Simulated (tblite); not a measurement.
**TiI4 (SMILES [I][Ti]([I])([I])[I]): IPEA1-xTB**

Aim: the adiabatic ionisation energy of TiI4 at IPEA1-xTB, from 2 runs. 

The calculation is run with tblite 0.8.0.

2 further runs of the same task are left out: 2 set aside as unsound or not needed.

## 1. Starting point

TiI4 has 5 atoms, charge 0, and is taken as a singlet. As SMILES, `[I][Ti]([I])([I])[I]`. The shape comes from GFN2-xTB, which is rough for such elements, and wasn't checked as a minimum. The run starts from this shape.

Bond lengths: I1–Ti2 2.642 Å, Ti2–I3 2.642 Å, Ti2–I4 2.642 Å, Ti2–I5 2.642 Å. Angles: I1–Ti2–I3 109.5°, I1–Ti2–I4 109.5°, I1–Ti2–I5 109.5°, I3–Ti2–I4 109.5°, I3–Ti2–I5 109.5°, I4–Ti2–I5 109.5°.

## 2. A structure relaxation at IPEA1-xTB

The input, input.xyz:

```xyz
5

I     -1.219040     0.015350     2.344180
Ti     0.000050     0.000070     0.000040
I      2.249240    -1.374310     0.185750
I     -1.572000    -1.122990    -1.802560
I      0.541750     2.481880    -0.727410
```

The input, xtb_job.py:

```python
"""IPEA1-xTB geometry optimisation with ASE"""
import json
import numpy as np
from ase.io import read
from tblite.ase import TBLite
from ase.units import Debye
from ase.optimize import BFGS

mol = read("input.xyz")
start = mol.get_positions()

mol.calc = TBLite(method="IPEA1-xTB", multiplicity=1, verbosity=0)
opt = BFGS(mol, trajectory="opt.traj", logfile="-")
done = opt.run(fmax=0.02, steps=300)
print("converged:", done, "after", opt.nsteps, "steps")
print(f"E: {mol.get_potential_energy():.6f} eV")
print(f"Dipole: {np.linalg.norm(mol.get_dipole_moment()) / Debye:.4f} D")
for a, q in zip(mol, mol.get_charges()):
    print(f"{a.symbol}{a.index + 1} {q:+.4f}")
print("Final positions (angstrom):")
for a in mol:
    print(f"{a.symbol:<2} {a.x:12.6f} {a.y:12.6f} {a.z:12.6f}")
print(f"largest displacement {np.linalg.norm(mol.positions - start, axis=1).max():.4f} angstrom")
json.dump(dict(energy=mol.get_potential_energy(), forces=mol.get_forces().tolist(), dipole=mol.get_dipole_moment().tolist(), charges=mol.get_charges().tolist(),
               symbols=mol.get_chemical_symbols(), start=start.tolist(), final=mol.positions.tolist(), success=bool(done)), open("results.json", "w"))
```

Started as:

```console
$ python xtb_job.py
```

Standard output:

```text
Step     Time          Energy          fmax
BFGS:    0 hh:mm:ss     -467.993163        1.578681
BFGS:    1 hh:mm:ss     -468.125506        1.353168
BFGS:    2 hh:mm:ss     -468.358783        0.735412
BFGS:    3 hh:mm:ss     -468.408693        0.172623
BFGS:    4 hh:mm:ss     -468.412143        0.017023
converged: True after 4 steps
E: -468.412143 eV
Dipole: 0.0005 D
I1 -0.0592
Ti2 +0.2368
I3 -0.0592
I4 -0.0592
I5 -0.0592
Final positions (angstrom):
I     -1.164021     0.014670     2.238423
Ti     0.000071     0.000041    -0.000005
I      2.147694    -1.312252     0.177369
I     -1.501042    -1.072299    -1.721218
I      0.517298     2.369840    -0.694568
largest displacement 0.1193 angstrom
```

Wall time 0.44 s (1 thread of Intel Xeon 6975P-C (Granite Rapids), shared host).

Steps, from the record of the run:

| step | energy from the first frame kept (eV) | largest force (eV/Å) |
| --- | --- | --- |
| 0 | 0.0000 | 1.5787 |
| 1 | -0.1323 | 1.3532 |
| 2 | -0.3656 | 0.7354 |
| 3 | -0.4155 | 0.1726 |
| 4 | -0.4190 | 0.0170 |

After the run. Bond lengths: I1–Ti2 2.523 Å, Ti2–I3 2.523 Å, Ti2–I4 2.523 Å, Ti2–I5 2.523 Å. Angles: I1–Ti2–I3 109.5°, I1–Ti2–I4 109.5°, I1–Ti2–I5 109.5°, I3–Ti2–I4 109.5°, I3–Ti2–I5 109.5°, I4–Ti2–I5 109.5°.

## 3. The doublet cation

The input, geom.xyz:

```xyz
5

I     -1.219040     0.015350     2.344180
Ti     0.000050     0.000070     0.000040
I      2.249240    -1.374310     0.185750
I     -1.572000    -1.122990    -1.802560
I      0.541750     2.481880    -0.727410
```

The input, job.py:

```python
import json
import numpy as np
from ase.io import read
from tblite.ase import TBLite
from ase.units import kcal, mol as mol_
from ase.units import Debye
from ase.optimize import BFGS

system = read("geom.xyz")
start = system.get_positions()

system.calc = TBLite(method="IPEA1-xTB", charge=1, multiplicity=2, verbosity=0)
opt = BFGS(system, trajectory="opt.traj", logfile="-")
done = opt.run(fmax=0.02, steps=300)
print("converged:", done, "after", opt.nsteps, "steps")
print(f"E: {system.get_potential_energy() / (kcal / mol_):.6f} kcal/mol")
print(f"Dipole: {np.linalg.norm(system.get_dipole_moment()) / Debye:.4f} D")
for a, q in zip(system, system.get_charges()):
    print(f"{a.symbol}{a.index + 1} {q:+.4f}")
print("Final positions (angstrom):")
for a in system:
    print(f"{a.symbol:<2} {a.x:12.6f} {a.y:12.6f} {a.z:12.6f}")
print(f"largest displacement {np.linalg.norm(system.positions - start, axis=1).max():.4f} angstrom")
json.dump(dict(energy=system.get_potential_energy(), forces=system.get_forces().tolist(), dipole=system.get_dipole_moment().tolist(), charges=system.get_charges().tolist(),
               symbols=system.get_chemical_symbols(), start=start.tolist(), final=system.positions.tolist(), success=bool(done)), open("results.json", "w"))
```

Started as:

```console
$ python job.py
```

Standard output:

```text
Step     Time          Energy          fmax
BFGS:    0 hh:mm:ss     -454.519396        1.420367
BFGS:    1 hh:mm:ss     -454.626899        1.226950
BFGS:    2 hh:mm:ss     -454.834178        0.631220
BFGS:    3 hh:mm:ss     -454.873902        0.146098
BFGS:    4 hh:mm:ss     -454.876535        0.013451
converged: True after 4 steps
E: -10489.702165 kcal/mol
Dipole: 0.0006 D
I1 +0.1447
Ti2 +0.4211
I3 +0.1447
I4 +0.1447
I5 +0.1447
Final positions (angstrom):
I     -1.166706     0.014699     2.243564
Ti     0.000078     0.000047    -0.000004
I      2.152636    -1.315272     0.177774
I     -1.504497    -1.074767    -1.725167
I      0.518490     2.375294    -0.696167
largest displacement 0.1135 angstrom
```

Run time: 0.46 s. Hardware: 1 thread of Intel Xeon 6975P-C (Granite Rapids), shared host.

Steps, from the record of the run:

| step | energy from the first frame kept (eV) | largest force (eV/Å) |
| --- | --- | --- |
| 0 | 0.0000 | 1.4204 |
| 1 | -0.1075 | 1.2270 |
| 2 | -0.3148 | 0.6312 |
| 3 | -0.3545 | 0.1461 |
| 4 | -0.3571 | 0.0135 |

After the run. Bond lengths: I1–Ti2 2.529 Å, Ti2–I3 2.529 Å, Ti2–I4 2.529 Å, Ti2–I5 2.529 Å. Angles: I1–Ti2–I3 109.5°, I1–Ti2–I4 109.5°, I1–Ti2–I5 109.5°, I3–Ti2–I4 109.5°, I3–Ti2–I5 109.5°, I4–Ti2–I5 109.5°.

## 4. Outcome

At IPEA1-xTB:

```
                                                               quantity         value
                                  singlet TiI4: total energy at the end  -17.21383 Eh
                                            singlet TiI4: dipole moment        0.00 D
                                doublet cation: total energy at the end  -16.71640 Eh
adiabatic ionisation energy (to the doublet cation, no zero-point term)     13.536 eV
```

xTB total energies overstate such differences by several eV unless an empirical shift is taken off; none is applied here. The adiabatic ionisation energy (to the doublet cation, no zero-point term) is 13.54 eV (1306 kJ/mol). The optimisation (singlet TiI4) took 4 steps and changed the energy by -0.419 eV. Mulliken charges (singlet TiI4) run from -0.06 on I5 to +0.24 on Ti2. The optimisation (doublet cation) took 4 steps and changed the energy by -0.357 eV. Mulliken charges (doublet cation) run from +0.14 on I1 to +0.42 on Ti2.
